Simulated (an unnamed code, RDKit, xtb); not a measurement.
# Isomers of C5H9NSi, a sample narrowed down, part 2 of 2

Which of a sample of isomers of C5H9NSi is the most stable in the gas at 298.15 K, and what are its properties? The sample is small against all isomers, and the most stable one of this formula need not be in it.

xtb, the unnamed code and PySCF; isolated molecules. Earlier steps stand in the parts before.

## Step 10: c692a at MP2/def2-TZVPP

Contents of input.yaml:

```yaml
crystal:
  periodic: [false, false, false]
  atoms:
    - symbol: C
      position_ang: [-0.534346, -1.677395, 0.934131]
    - symbol: C
      position_ang: [0.219212, -0.908598, -0.102876]
    - symbol: C
      position_ang: [1.038414, 0.194070, 0.028251]
    - symbol: C
      position_ang: [1.514783, 0.544367, -1.273467]
    - symbol: C
      position_ang: [0.971072, -0.355852, -2.158827]
    - symbol: N
      position_ang: [0.173067, -1.254078, -1.453422]
    - symbol: Si
      position_ang: [-0.734208, -2.595486, -2.173364]
    - symbol: H
      position_ang: [-0.355727, -1.239660, 1.925949]
    - symbol: H
      position_ang: [-0.223781, -2.736308, 0.979568]
    - symbol: H
      position_ang: [-1.624566, -1.662392, 0.757843]
    - symbol: H
      position_ang: [1.269704, 0.695540, 0.966664]
    - symbol: H
      position_ang: [2.181914, 1.365971, -1.527356]
    - symbol: H
      position_ang: [1.081110, -0.439420, -3.237892]
    - symbol: H
      position_ang: [-0.455572, -2.542248, -3.631035]
    - symbol: H
      position_ang: [-0.285326, -3.894726, -1.602101]
    - symbol: H
      position_ang: [-2.191547, -2.438958, -1.913369]
basis:
  gaussian: {orbitals: def2-TZVPP}
correlation: {method: mp2, frozen_orbitals: {"N": 1, C: 1, H: 0, Si: 5}}
```

Launch:

```
dft run input.yaml --threads 4 --pin off --max-ram 7830MiB --events-out events.jsonl --progress --plain --runs-dir runs
```

The program printed:

```text
Warning: RAYON_NUM_THREADS=4 ignored (pool sized by the plan → 4); use --threads N
Functional definition: HF
  name "HF"
  exchange = exact_x
  correlation = 0
2091 factors; integrals over basis functions are off by at most 1.1e-3 eV
mean field evaluation 1: about -14635.9317 eV, gradient 4.2e1 eV
mean field evaluation 2: about -14636.3647 eV, gradient 4.2e1 eV
mean field evaluation 4: about -14641.4944 eV, gradient 5.4e0 eV
mean field evaluation 8: about -14641.5908 eV, gradient 3.1e-1 eV
mean field -14641.59136903 eV, -538.0685583848 hartree, gradient 7.9e-6 eV, S^2 0.000000; 0 other end points of the search recorded, 0 dependent functions left out
11 core orbitals not correlated: weight in the atoms' cores, before any rotation towards them, 1.000 or more for the frozen orbitals, at most 0.000 for the correlated occupied ones
reference -14641.59136903 eV, -538.0685583848 hartree; 19, 19 occupied and 324, 324 virtual orbitals, 2091 factors
second order -31.18312291 eV of doubles, -0.00000000 eV of singles
Total energy: -14672.77449194 eV, -539.2145170150 hartree
```

It took 7.8 s on 4 threads of Arm Neoverse V2, shared host; peak memory 1.3 GiB.

## Step 11: c951a at CCSD(T)/def2-SVP

Contents of input.yaml:

```yaml
crystal:
  periodic: [false, false, false]
  atoms:
    - {symbol: C, position_ang: [0.920873, 2.008311, -1.942650]}
    - {symbol: C, position_ang: [0.084401, 1.724129, -0.687497]}
    - {symbol: C, position_ang: [-0.526958, -1.359183, -1.148903]}
    - {symbol: C, position_ang: [-1.516129, -1.890563, -0.398195]}
    - {symbol: C, position_ang: [-1.642291, -1.284552, 0.970336]}
    - {symbol: "N", position_ang: [-0.846494, -0.347968, 1.333610]}
    - {symbol: Si, position_ang: [0.248198, -0.036487, -0.044385]}
    - {symbol: H, position_ang: [0.625572, 1.357938, -2.782288]}
    - {symbol: H, position_ang: [1.995415, 1.841648, -1.760938]}
    - {symbol: H, position_ang: [0.803716, 3.050953, -2.279386]}
    - {symbol: H, position_ang: [0.369257, 2.404536, 0.133965]}
    - {symbol: H, position_ang: [-0.986488, 1.908134, -0.879999]}
    - {symbol: H, position_ang: [1.660753, -0.335534, 0.326873]}
    - {symbol: H, position_ang: [-0.317365, -1.698319, -2.165581]}
    - {symbol: H, position_ang: [-2.194213, -2.689929, -0.717898]}
    - {symbol: H, position_ang: [-2.432148, -1.658563, 1.647392]}
basis:
  gaussian:
    orbitals: def2-SVP
correlation:
  method: ccsd_t
  frozen_orbitals: {"N": 1, C: 1, H: 0, Si: 5}
```

Launch:

```
dft run input.yaml --threads 4 --pin off --max-ram 7830MiB --events-out events.jsonl --progress --plain --runs-dir runs
```

The program printed, cut to the lines that bear on the results:

```text
Warning: RAYON_NUM_THREADS=4 ignored (pool sized by the plan → 4); use --threads N
[... 2 set-up lines as earlier in the session ...]
[...]
1507 factors; integrals over basis functions are off by at most 1.5e-3 eV
[...]
mean field -14630.87632536 eV, -537.6747877930 hartree, gradient 1.6e-6 eV, S^2 0.000000; 0 other end points of the search recorded, 0 dependent functions left out; unrestricted orbitals would lower it
11 core orbitals not correlated: weight in the atoms' cores, before any rotation towards them, 1.000 or more for the frozen orbitals, at most 0.000 for the correlated occupied ones
reference -14630.87632536 eV, -537.6747877930 hartree; 19, 19 occupied and 117, 117 virtual orbitals, 1507 factors
second order -25.25323768 eV of doubles, -0.00000000 eV of singles
cycle   1  -26.15601195 eV  change   -9.0e-1 eV  update   1.2e-1
[...]
cycle  10  -27.08705647 eV  change    2.9e-5 eV  update   2.3e-5
perturbative correction -1.03393641 eV, -0.0379964623 hartree
Total energy: -14658.99731824 eV, -538.7082152202 hartree
```

It took 22 s on 4 threads of Arm Neoverse V2, shared host; peak memory 1.3 GiB.

For c951a the log finds that unrestricted Hartree-Fock orbitals lie lower, a sign to watch the closed-shell reference there.

## Step 12: The ranking

Energies in kcal/mol from c692a; G adds the thermal terms to the CCSD(T)/def2-SVP + MP2/def2-TZVPP - MP2/def2-SVP energy. The columns left of the relaxed level are at the tight-binding geometries.

| label | SMILES | spin | GFN2-xTB | HF/STO-3G | r2SCAN-D4/def2-SVP | B3LYP-D3(BJ)/def2-SVP | HF/def2-SVP | MP2/def2-SVP | CCSD(T)/def2-SVP + MP2/def2-TZVPP - MP2/def2-SVP | G | share at equilibrium | T1 |
| --- | --- | --- | --- | --- | --- | --- | --- | --- | --- | --- | --- | --- |
| c692a | Cc1cccn1[SiH3] | singlet | 0.0 | 0.0 | 0.0 | 0.0 | 0.0 | 0.0 | 0.0 | 0.0 | 100.0 % | 0.011 |
| c951a | CC[Si@@H]1C=CC=N1 | singlet | 51.3 | 12.6 | 16.2 | 14.8 | 11.6 | 17.8 | 8.6 | 11.1 | < 0.1 % | 0.012 |
| c575a | C#C[C@@H]1CN[SiH2]C1 | singlet | 50.5 | 34.2 | 41.9 | 40.3 | 33.7 | 38.3 | 32.5 | 33.7 | < 0.1 % | 0.011 |

Lowest found: c692a, `Cc1cccn1[SiH3]`, a singlet. Bond lengths: C1–C2 1.495 Å, C2–C3 1.380 Å, C3–C4 1.430 Å, C4–C5 1.375 Å, C2–N6 1.395 Å, C5–N6 1.393 Å, N6–Si7 1.772 Å, C1–H8 1.099 Å, C1–H9 1.104 Å, C1–H10 1.104 Å, C3–H11 1.089 Å, C4–H12 1.088 Å, C5–H13 1.088 Å, Si7–H14 1.485 Å, Si7–H15 1.489 Å, Si7–H16 1.489 Å. Some angles: C1–C2–C3 130.1°, C1–C2–N6 121.8°, C3–C2–N6 108.0°, C2–C3–C4 107.9°, C3–C4–C5 107.1°, C4–C5–N6 108.8°, C2–N6–C5 108.2°, C2–N6–Si7 126.7°, C5–N6–Si7 125.1°, C2–C1–H8 109.8°.

```xyz
16

C    -0.5343   -1.6774    0.9341
C     0.2192   -0.9086   -0.1029
C     1.0384    0.1941    0.0283
C     1.5148    0.5444   -1.2735
C     0.9711   -0.3559   -2.1588
N     0.1731   -1.2541   -1.4534
Si   -0.7342   -2.5955   -2.1734
H    -0.3557   -1.2397    1.9259
H    -0.2238   -2.7363    0.9796
H    -1.6246   -1.6624    0.7578
H     1.2697    0.6955    0.9667
H     2.1819    1.3660   -1.5274
H     1.0811   -0.4394   -3.2379
H    -0.4556   -2.5422   -3.6310
H    -0.2853   -3.8947   -1.6021
H    -2.1915   -2.4390   -1.9134
```

## Step 13: Results

What follows sums up all 2 parts.

| quantity | value |
| --- | --- |
| lowest structure found | Cc1cccn1[SiH3], singlet |
| next finalist | CC[Si@@H]1C=CC=N1, singlet, 11.1 kcal/mol higher in G |
| share at equilibrium, among the finalists | 100.0 % |
| funnel | 31 starts, 31 minima at GFN2-xTB, 7 screening runs, 3 relaxed, 3 ranked |

What this shows: The search ends on `Cc1cccn1[SiH3]`. Among the finalists first place is clear (11.1 kcal/mol); structures outside the list aren't covered. GFN2-xTB, HF/STO-3G, r2SCAN-D4/def2-SVP, B3LYP-D3(BJ)/def2-SVP, HF/def2-SVP and MP2/def2-SVP already put its bonding pattern lowest among the structures in one piece. Lowest found is not proven lowest: the search is finite, and each finalist counts with one conformer. Only 14 drawn patterns were tried, so whole families of isomers are missing, and the result ranks this sample alone.
